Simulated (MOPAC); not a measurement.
# PM6-DH2 run of C3H7FSn (SMILES [F][SnH]1[CH2]C[CH2]1)

Aim: the vertical ionisation energy of C3H7FSn at PM6-DH2, from 2 runs. 

The results are computed with MOPAC 23.2.5.

## 1. The molecule

C3H7FSn has 12 atoms, charge 0, and is taken as a singlet. SMILES: `[F][SnH]1[CH2]C[CH2]1`. Geometry: optimised at PM6-DH2.

Bond lengths: F1–Sn2 1.994 Å, Sn2–C3 2.166 Å, C3–C4 1.544 Å, Sn2–C5 2.166 Å, C4–C5 1.544 Å, Sn2–H6 1.678 Å, C3–H7 1.088 Å, C3–H8 1.085 Å, C4–H9 1.104 Å, C4–H10 1.103 Å, C5–H11 1.085 Å, C5–H12 1.088 Å. Some angles: F1–Sn2–C3 110.8°, F1–Sn2–C5 110.8°, C3–Sn2–C5 70.1°, Sn2–C3–C4 91.2°, C3–C4–C5 107.4°, Sn2–C5–C4 91.2°, F1–Sn2–H6 105.5°, C3–Sn2–H6 128.1°, C5–Sn2–H6 128.1°, Sn2–C3–H7 113.5°.

## 2. Vibrational wavenumbers at PM6-DH2

Input file run.mop:

```
PM6-DH2 THERMO(200,600,200) FORCE AUX(PRECISION=6) THREADS=1
PM6-DH2 frequencies

F -2.553620 1 -0.978120 1 1.111787 1
Sn -1.202732 1 0.459332 1 0.821329 1
C 0.807204 1 -0.340937 1 0.935257 1
C 0.980100 1 -0.210278 1 -0.593532 1
C -0.351209 1 0.322625 1 -1.165992 1
H -1.821089 1 1.816396 1 1.590708 1
H 0.846246 1 -1.367706 1 1.292204 1
H 1.506322 1 0.248176 1 1.518767 1
H 1.234008 1 -1.186606 1 -1.041808 1
H 1.814302 1 0.468344 1 -0.839161 1
H -0.267018 1 1.263857 1 -1.698153 1
H -0.864227 1 -0.387893 1 -1.810239 1
```

On the command line:

```sh
mopac run.mop
```

run.out:

```text
MOPAC v23.2.5
PM6-DH2 CALCULATION RESULTS

 *  PM6-DH2    - CORRECT DISPERSION AND HYDROGEN BOND TERMS USING PM6-DH2
 *  FORCE      - FORCE CALCULATION SPECIFIED
 *  THREADS=1  - MULTI-THREADING NOT USED
 *  AUX        - OUTPUT AUXILIARY INFORMATION
 *  THERMO     - THERMODYNAMIC QUANTITIES TO BE CALCULATED
PM6-DH2 THERMO(200,600,200) FORCE AUX(PRECISION=6) THREADS=1
 PM6-DH2 frequencies

   ATOM   CHEMICAL          X               Y               Z
  NUMBER   SYMBOL      (ANGSTROMS)     (ANGSTROMS)     (ANGSTROMS)

     1       F         -2.55362000  *  -0.97812000  *   1.11178700  *
     2      Sn         -1.20273200  *   0.45933200  *   0.82132900  *
     3       C          0.80720400  *  -0.34093700  *   0.93525700  *
[... 8 lines of this table left out ...]
    12       H         -0.86422700  *  -0.38789300  *  -1.81023900  *

          CARTESIAN COORDINATES

    NO.       ATOM           X           Y           Z

     1         F         -2.5536     -0.9781      1.1118
     2        Sn         -1.2027      0.4593      0.8213
     3         C          0.8072     -0.3409      0.9353
[... 8 lines of this table left out ...]
    12         H         -0.8642     -0.3879     -1.8102

           Empirical Formula: C3 H7 F Sn  =    12 atoms

      MOLECULAR POINT GROUP   :   Cs

      RHF CALCULATION, NO. OF DOUBLY OCCUPIED LEVELS = 15

          *********************************************
          *                                           *
          *                 WARNING                   *
          *                                           *
          *********************************************

          Dispersion parameters missing for Tin

          *********************************************
          *                                           *
          *              END OF WARNING               *
          *                                           *
          *********************************************

          HEAT OF FORMATION =     -35.274925 KCALS/MOLE

          CARTESIAN COORDINATE DERIVATIVES

   NUMBER  ATOM         X            Y            Z

     1       F     -0.015153    -0.003252     0.002141
     2      Sn      0.034258     0.014906     0.002358
     3       C     -0.022758    -0.005244     0.002894
[... 8 lines of this table left out ...]
    12       H      0.022445     0.002204    -0.019975

 DIPOLE           X         Y         Z       TOTAL
 POINT-CHG.     3.733    -1.814    -1.414     4.384
 HYBRID        -0.478     0.601     0.468     0.899
 SUM            3.254    -1.214    -0.946     3.599

          GRADIENT NORM =   0.07564

          MOLECULAR WEIGHT =  180.78

          ROTATIONAL CONSTANTS IN CM(-1)

          A =    0.16902298   B =    0.06797962   C =    0.06717787

           PRINCIPAL MOMENTS OF INERTIA IN UNITS OF 10**(-40)*GRAM-CM**2

          A =      165.6151   B =      411.7815   C =      416.6960

          ORIENTATION OF MOLECULE IN FORCE CALCULATION

    NO.       ATOM         X         Y         Z

     1          F      -2.0033   -0.3426   -0.2669
     2         Sn      -0.0094   -0.3426   -0.2669
     3          C       0.7588    1.6830   -0.2669
[... 8 lines of this table left out ...]
    12          H      -0.0075    0.1793    2.4690

    FIRST DERIVATIVES WILL BE USED IN THE CALCULATION OF SECOND DERIVATIVES

          ESTIMATED TIME TO COMPLETE CALCULATION =        0.28 SECONDS

    FOR POINT-GROUP Cs   THERE ARE   2 UNIQUE SYMMETRY FUNCTIONS.

 STEP:   1 TIME =     0.00 SECS, INTEGRAL =      0.00 TIME LEFT: 172799.99
 STEP:   2 TIME =     0.01 SECS, INTEGRAL =      0.01 TIME LEFT: 172799.98
 STEP:   3 TIME =     0.01 SECS, INTEGRAL =      0.02 TIME LEFT: 172799.98
 STEP:   4 TIME =     0.00 SECS, INTEGRAL =      0.02 TIME LEFT: 172799.97
 STEP:   5 TIME =     0.01 SECS, INTEGRAL =      0.03 TIME LEFT: 172799.96
 STEP:   6 TIME =     0.01 SECS, INTEGRAL =      0.04 TIME LEFT: 172799.96
 STEP:   7 TIME =     0.00 SECS, INTEGRAL =      0.04 TIME LEFT: 172799.95
 STEP:   8 TIME =     0.01 SECS, INTEGRAL =      0.05 TIME LEFT: 172799.95
 STEP:   9 TIME =     0.01 SECS, INTEGRAL =      0.06 TIME LEFT: 172799.94
 STEP:  10 TIME =     0.01 SECS, INTEGRAL =      0.07 TIME LEFT: 172799.93
 STEP:  11 TIME =     0.00 SECS, INTEGRAL =      0.07 TIME LEFT: 172799.93
 STEP:  12 TIME =     0.01 SECS, INTEGRAL =      0.08 TIME LEFT: 172799.92
 STEP:  13                       INTEGRAL =      0.08 TIME LEFT: 172799.92
 STEP:  14                       INTEGRAL =      0.08 TIME LEFT: 172799.92
 STEP:  15                       INTEGRAL =      0.08 TIME LEFT: 172799.92
 STEP:  16 TIME =     0.00 SECS, INTEGRAL =      0.08 TIME LEFT: 172799.91
 STEP:  17 TIME =     0.01 SECS, INTEGRAL =      0.09 TIME LEFT: 172799.91
 STEP:  18 TIME =     0.01 SECS, INTEGRAL =      0.10 TIME LEFT: 172799.90
 STEP:  19 TIME =     0.00 SECS, INTEGRAL =      0.10 TIME LEFT: 172799.89
 STEP:  20 TIME =     0.01 SECS, INTEGRAL =      0.11 TIME LEFT: 172799.89
 STEP:  21 TIME =     0.00 SECS, INTEGRAL =      0.11 TIME LEFT: 172799.88
 STEP:  22 TIME =     0.01 SECS, INTEGRAL =      0.12 TIME LEFT: 172799.88
 STEP:  23 TIME =     0.01 SECS, INTEGRAL =      0.13 TIME LEFT: 172799.87
 STEP:  24 TIME =     0.00 SECS, INTEGRAL =      0.13 TIME LEFT: 172799.86
 STEP:  25 TIME =     0.01 SECS, INTEGRAL =      0.14 TIME LEFT: 172799.86
[... 34 lines left out ...]
          HEAT OF FORMATION =     -35.274925 KCALS/MOLE
[... 45 lines left out ...]
           MASS-WEIGHTED COORDINATE ANALYSIS (NORMAL COORDINATES)
[... 45 lines left out ...]
 TRANSITION DIPOLE   0.3326         C  3 -- C  4         +19.5% (513.6%)      0.0%
[... 7 lines left out ...]
 TRANSITION DIPOLE   0.5842         C  3 -- C  4         +13.5% (264.0%)      0.0%
[... 9 lines left out ...]
 TRANSITION DIPOLE   0.4045         C  4 -- C  5         +12.9% (248.9%)      0.0%
[... 7 lines left out ...]
 TRANSITION DIPOLE   0.5068         C  3 -- C  4         +13.0% (138.9%)      8.1%
[... 7 lines left out ...]
 TRANSITION DIPOLE   0.6665         C  3 -- H  7          +2.5% ( 17.5%)      4.0%
[... 7 lines left out ...]
 TRANSITION DIPOLE   0.9303         F  1 -- Sn 2         +14.9% ( 42.5%)     87.4%
[... 7 lines left out ...]
 TRANSITION DIPOLE   1.1149         Sn 2 -- C  5         +14.2% ( 92.8%)     90.2%
[... 9 lines left out ...]
 TRANSITION DIPOLE   0.8548         Sn 2 -- H  6         +12.4% ( 35.9%)     45.2%
[... 7 lines left out ...]
 TRANSITION DIPOLE   0.5434         C  4 -- C  5         +13.7% ( 77.0%)      0.0%
[... 7 lines left out ...]
 TRANSITION DIPOLE   0.0858         C  5 -- H 11         +19.2% ( 69.8%)      8.8%
[... 7 lines left out ...]
 TRANSITION DIPOLE   0.8838         C  3 -- H  7         +12.7% ( 60.6%)      0.4%
[... 7 lines left out ...]
 TRANSITION DIPOLE   0.2679         C  4 -- H  9         +17.1% ( 57.3%)     10.2%
[... 7 lines left out ...]
 TRANSITION DIPOLE   0.0036         C  3 -- H  8         +21.3% ( 53.0%)      3.1%
[... 7 lines left out ...]
 TRANSITION DIPOLE   0.3650         C  3 -- C  4         +18.0% ( 71.5%)     85.4%
[... 7 lines left out ...]
 TRANSITION DIPOLE   0.2124         C  4 -- C  5         +15.1% ( 59.3%)     98.4%
[... 7 lines left out ...]
 TRANSITION DIPOLE   0.2663         C  3 -- C  4         +13.5% ( 50.3%)      0.3%
[... 7 lines left out ...]
 TRANSITION DIPOLE   0.0328         C  4 -- H 10         +36.8% ( 64.3%)      0.0%
[... 7 lines left out ...]
 TRANSITION DIPOLE   0.4654         C  3 -- C  4         +15.9% ( 52.3%)     72.2%
[... 7 lines left out ...]
 TRANSITION DIPOLE   0.9572         C  3 -- C  4         +13.0% ( 46.7%)     48.4%
[... 5 lines left out ...]
 VIBRATION         20    9A"          ATOM PAIR      ENERGY CONTRIBUTION    RADIAL
 FREQUENCY          1264.98         C  4 -- H 10         +24.3% ( 56.5%)      0.0%
 TRANSITION DIPOLE   0.4953         C  4 -- H  9         +23.3% ( 55.3%)      0.0%
 TRAVEL (Ang.)       0.3682         C  4 -- C  5          +9.0% ( 34.3%)     48.0%
 REDUCED MASS        0.3932         C  3 -- C  4          +9.0% ( 34.3%)     48.1%
 EFFECTIVE MASS      3.0099
 FORCE CONSTANT      0.3707

 VIBRATION         21   12A'          ATOM PAIR      ENERGY CONTRIBUTION    RADIAL
 FREQUENCY          1288.08         C  4 -- H  9         +20.5% ( 42.5%)      1.0%
 TRANSITION DIPOLE   0.2643         C  4 -- H 10         +19.6% ( 41.5%)      1.5%
 TRAVEL (Ang.)       0.5086         C  5 -- H 12         +12.2% ( 32.8%)      2.3%
 REDUCED MASS        0.2024         C  3 -- H  7         +12.2% ( 32.8%)      2.2%
 EFFECTIVE MASS      1.7950         C  5 -- H 11         +11.2% ( 31.4%)      3.1%
 FORCE CONSTANT      0.1978         C  3 -- H  8         +11.2% ( 31.4%)      3.1%

 VIBRATION         22   10A"          ATOM PAIR      ENERGY CONTRIBUTION    RADIAL
 FREQUENCY          1298.28         C  4 -- H  9         +15.9% ( 40.5%)      0.0%
 TRANSITION DIPOLE   0.7308         C  4 -- H 10         +15.6% ( 40.2%)      0.0%
 TRAVEL (Ang.)       0.4226         C  3 -- H  7         +12.7% ( 36.3%)      0.4%
 REDUCED MASS        0.2908         C  5 -- H 12         +12.7% ( 36.3%)      0.5%
 EFFECTIVE MASS      2.0626         C  5 -- H 11         +12.3% ( 35.7%)      0.5%
 FORCE CONSTANT      0.2888         C  3 -- H  8         +12.3% ( 35.7%)      0.5%

 VIBRATION         23   13A'          ATOM PAIR      ENERGY CONTRIBUTION    RADIAL
 FREQUENCY          1303.44         C  4 -- H 10         +20.2% ( 44.2%)      3.3%
 TRANSITION DIPOLE   0.1475         C  4 -- H  9         +20.0% ( 44.0%)      3.6%
 TRAVEL (Ang.)       0.4942         C  3 -- H  7         +10.3% ( 31.5%)      2.2%
 REDUCED MASS        0.2118         C  5 -- H 12         +10.3% ( 31.5%)      2.2%
 EFFECTIVE MASS      2.1508
 FORCE CONSTANT      0.2120

 VIBRATION         24   14A'          ATOM PAIR      ENERGY CONTRIBUTION    RADIAL
 FREQUENCY          2518.81         Sn 2 -- H  6         +99.9% (100.0%)    100.0%
 TRANSITION DIPOLE   0.3846
 TRAVEL (Ang.)       0.1637
 REDUCED MASS        0.9988
 EFFECTIVE MASS      1.1906
 FORCE CONSTANT      3.7337

 VIBRATION         25   15A'          ATOM PAIR      ENERGY CONTRIBUTION    RADIAL
 FREQUENCY          2672.41         C  4 -- H  9         +42.7% ( 68.0%)     98.0%
 TRANSITION DIPOLE   0.0609         C  4 -- H 10         +42.2% ( 67.6%)     97.9%
 TRAVEL (Ang.)       0.2558         C  3 -- H  7          +3.3% ( 18.9%)     98.2%
 REDUCED MASS        0.3857         C  5 -- H 12          +3.3% ( 18.9%)     98.2%
 EFFECTIVE MASS      1.4418
 FORCE CONSTANT      1.6229

 VIBRATION         26   11A"          ATOM PAIR      ENERGY CONTRIBUTION    RADIAL
 FREQUENCY          2713.23         C  5 -- H 12         +25.7% ( 52.4%)     97.9%
 TRANSITION DIPOLE   0.0502         C  3 -- H  7         +25.7% ( 52.4%)     98.0%
 TRAVEL (Ang.)       0.3124         C  5 -- H 11         +23.4% ( 50.0%)     97.6%
 REDUCED MASS        0.2546         C  3 -- H  8         +23.4% ( 50.0%)     97.5%
 EFFECTIVE MASS      1.4840
 FORCE CONSTANT      1.1044

 VIBRATION         27   16A'          ATOM PAIR      ENERGY CONTRIBUTION    RADIAL
 FREQUENCY          2720.03         C  5 -- H 12         +22.3% ( 48.7%)     97.8%
 TRANSITION DIPOLE   0.9646         C  3 -- H  7         +22.3% ( 48.7%)     97.9%
 TRAVEL (Ang.)       0.3485         C  3 -- H  8         +20.7% ( 46.8%)     97.5%
 REDUCED MASS        0.2042         C  5 -- H 11         +20.7% ( 46.8%)     97.6%
 EFFECTIVE MASS      1.5032
 FORCE CONSTANT      0.8900

 VIBRATION         28   17A'          ATOM PAIR      ENERGY CONTRIBUTION    RADIAL
 FREQUENCY          2747.06         C  4 -- H 10         +49.5% ( 69.6%)     96.9%
 TRANSITION DIPOLE   0.3857         C  4 -- H  9         +48.5% ( 68.8%)     96.7%
 TRAVEL (Ang.)       0.2264         Sn 2 -- C  4          +0.6% (  7.4%)     99.9%
 REDUCED MASS        0.4789         C  3 -- C  4          +0.5% (  7.2%)     32.4%
 EFFECTIVE MASS      1.2406
 FORCE CONSTANT      2.1292

 VIBRATION         29   12A"          ATOM PAIR      ENERGY CONTRIBUTION    RADIAL
 FREQUENCY          2776.64         C  5 -- H 11         +26.0% ( 50.3%)     97.1%
 TRANSITION DIPOLE   0.8875         C  3 -- H  8         +26.0% ( 50.3%)     97.2%
 TRAVEL (Ang.)       0.3168         C  5 -- H 12         +23.5% ( 47.7%)     96.6%
 REDUCED MASS        0.2420         C  3 -- H  7         +23.5% ( 47.7%)     96.5%
 EFFECTIVE MASS      1.2292
 FORCE CONSTANT      1.0992

 VIBRATION         30   18A'          ATOM PAIR      ENERGY CONTRIBUTION    RADIAL
 FREQUENCY          2779.44         C  3 -- H  8         +25.7% ( 49.9%)     96.9%
 TRANSITION DIPOLE   0.4635         C  5 -- H 11         +25.7% ( 49.9%)     96.8%
 TRAVEL (Ang.)       0.3178         C  3 -- H  7         +23.6% ( 47.8%)     96.2%
 REDUCED MASS        0.2402         C  5 -- H 12         +23.6% ( 47.8%)     96.3%
 EFFECTIVE MASS      1.2589
 FORCE CONSTANT      1.0934

      SYMMETRY NUMBER FOR POINT-GROUP Cs  =  1

          SYSTEM IS A GROUND STATE

 PM6-DH2 frequencies

          MOLECULE IS NOT LINEAR

          THERE ARE 30 GENUINE VIBRATIONS IN THIS SYSTEM
          THIS THERMODYNAMICS CALCULATION IS LIMITED TO
          MOLECULES WHICH HAVE NO INTERNAL ROTATIONS

                    CALCULATED THERMODYNAMIC PROPERTIES
                                          *
   TEMP. (K)   PARTITION FUNCTION   H.O.F.    ENTHALPY  HEAT CAPACITY ENTROPY
                                   KCAL/MOL   CAL/MOLE    CAL/K/MOL  CAL/K/MOL

 298.00  VIB.     0.1897D+02                  2339.2656    17.4352    13.6982
         ROT.     0.1902D+06                   888.2803     2.9808    27.1366
         INT.     0.3608D+07                  3227.5459    20.4160    40.8347
[... 19 lines of this table left out ...]
         TOT.                      -24.923   15060.0568    41.5167   105.6440

   *: NOTE: HEATS OF FORMATION ARE RELATIVE TO THE
            ELEMENTS IN THEIR STANDARD STATE AT 298K
              (=  Standard Enthalpy of Formation).

            Hvib:  Zero-point energy is not included.
                   frequencies of less than zero cm-1 are not included.
            Hrot = (3/2)RT
            Htra = (3/2)RT + pV = (5/2)RT

            Heat capacity is Cp, not Cv

           FORCE CONSTANT IN CARTESIAN COORDINATES (Millidynes/A)

    ATOM   CHEMICAL       X               Y               Z
   NUMBER   SYMBOL  FORCE CONSTANT  FORCE CONSTANT  FORCE CONSTANT

      1       F        3.376868        0.134097        0.120504
      2      Sn        4.774545        5.191137        4.083810
      3       C        5.781705        5.072464        6.409959
[... 8 lines of this table left out ...]
     12       H        2.330050        0.664093        2.398591

 *                    *
 * JOB ENDED NORMALLY *
 *                    *

 TOTAL JOB TIME:             0.19 SECONDS

 == MOPAC DONE ==
```

It took 0.22 s on 1 thread of Arm Neoverse N1, shared host.

[end of part 1 of 2]
